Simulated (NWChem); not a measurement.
System: C3H6O3; SMILES C1OCOCO1

```xyz
12

C      0.2934    -1.2865     0.1734
O     -0.9760    -0.9053    -0.2587
C     -1.2609     0.3892     0.1734
O     -0.2960     1.2979    -0.2587
C      0.9675     0.8973     0.1734
O      1.2720    -0.3926    -0.2587
H      0.5184    -2.2702    -0.2581
H      0.3076    -1.3479     1.2872
H     -1.3211     0.4075     1.2872
H     -2.2253     0.6861    -0.2581
H      1.0135     0.9404     1.2872
H      1.7068     1.5841    -0.2581
```
Atoms are numbered in this order, from 1.

All runs: NWChem. Medium grid unless said otherwise, to which SCAN and Minnesota functionals are sensitive. The geometry was optimised at PBE0/def2-SVP. Total energies of different functionals are on different scales.

```tsv
level	energy (Ha)	highest occupied level (eV)	orbital gap (eV)	dipole (D)	relative time
LDA (Slater exchange, VWN5)/def2-TZVPD	-341.0467	-6.74	6.48	1.78	1
PBE/def2-TZVPD	-343.3237	-6.60	6.38	1.70	1
BLYP/def2-TZVPD	-343.6172	-6.55	6.30	1.74	1
TPSS/def2-TZVPD	-343.7602	-6.70	6.63	1.76	1
r2SCAN/def2-TZVPD	-343.5331	-6.89	7.40	1.77	1
B3LYP/def2-TZVPD	-343.7141	-7.93	8.01	1.89	1
PBE0/def2-TZVPD	-343.3356	-8.12	8.48	1.87	1
M06-2X/def2-TZVPD	-343.5790	-9.68	10.07	2.00	1
CAM-B3LYP/def2-TZVPD	-343.5812	-9.62	10.46	2.00	20
Hartree-Fock/def2-TZVPD	-341.7983	-12.05	13.83	2.19	2
```

Relative times are rough (shared machine, one core).
